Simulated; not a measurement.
**InGaP2: one candidate of a structure search**

The task: take a trial cell of InGaP2 to zero force and stress.

Computed with an electronic-structure code (DFT PBE, scalar-relativistic, plane waves, PAW, unless a step's input says otherwise).

**1. The structure to begin with**

Symmetry: P-4m2, No. 115, tetragonal system. Conventional cell: a = 3.904 Å, b = 3.904 Å, c = 5.521 Å, α = 90.00°, β = 90.00°, γ = 90.00°. Around In (site symmetry -4m2) lie 4 P at 2.39 Å. Ga (site symmetry -4m2) has 4 P at 2.39 Å as nearest neighbours. P (site symmetry 2mm) has 2 In at 2.39 Å and 2 Ga at 2.39 Å as nearest neighbours.

Coordinates:

```
CELL_PARAMETERS angstrom
3.90362 0.00000 0.00000
0.00000 3.90362 0.00000
0.00000 0.00000 5.52055
ATOMIC_POSITIONS crystal
In 0.00000 0.00000 0.00000
Ga 0.50000 0.50000 0.50000
P 0.00000 0.50000 0.75000
P 0.50000 0.00000 0.25000
```

The start is an ordering of an alloy on its end members' structure types: elements ordered on the sites of the InP type, Ga/In on In (P-4m2, No. 115).

**2. A first look at the guess**

The input, input.yaml:

```yaml
crystal:
  lattice:
    - [3.90361967, 0.0, 0.0]
    - [0.0, 3.90361967, 0.0]
    - [0.0, 0.0, 5.52055187]
  atoms:
    - { symbol: In, position: [0.0, 0.0, 0.0] }
    - { symbol: Ga, position: [0.5, 0.5, 0.5] }
    - { symbol: P, position: [0.0, 0.5, 0.75] }
    - { symbol: P, position: [0.5, 0.0, 0.25] }
basis:
  ecutwfc: 420
kpoints:
  mp_grid: { grid: [4, 4, 4] }
hamiltonian:
  xc: pbe
scf:
  occupations: { method: gaussian, width: 0.1 }
  lower_state_search: "off"
output:
  forces: true
  stress: true
  eigenvalues: true
```

Started as:

```bash
dft run input.yaml --threads 1 --pin off --max-ram 2560MiB --backend cpu --events-out ev --progress --plain --runs-dir out
```

The session goes on with these runs: coarse relaxation; final relaxation.

**Question.** What will these runs give? Wanted: conventional cell; volume; energy over the elements, black P; gap on the mesh.

As calculated:

| quantity | value |
| --- | --- |
| symmetry at the end (tolerance 0.02 Å) | space group P-4m2 (No. 115) |
| conventional cell | a = 4.042 Å, b = 4.042 Å, c = 5.766 Å, α = 90.00°, β = 90.00°, γ = 90.00° |
| volume | 23.56 Å³/atom |
| energy over the elements, black P | -0.31 eV/atom |
| gap on the mesh | 0.76 eV |

In words: The space group P-4m2 (No. 115) is kept, and the volume per atom grows by 12.0 % from the first guess. A negative formation energy is needed for stability but isn't enough; other structures and compounds were not set against it here. No finished test with a distortion of lower symmetry is shown, so the end may be a saddle point.

Wall times with 4 atoms in the input, where recorded: PBE single point, 3.6 s; PBE cell relaxation (2 runs), 17 to 59 s each. They ran on one thread of AMD EPYC 7R43 (Zen 3). This isn't a like-for-like benchmark. The hosts were shared, so the times are rough. The program was a development build.
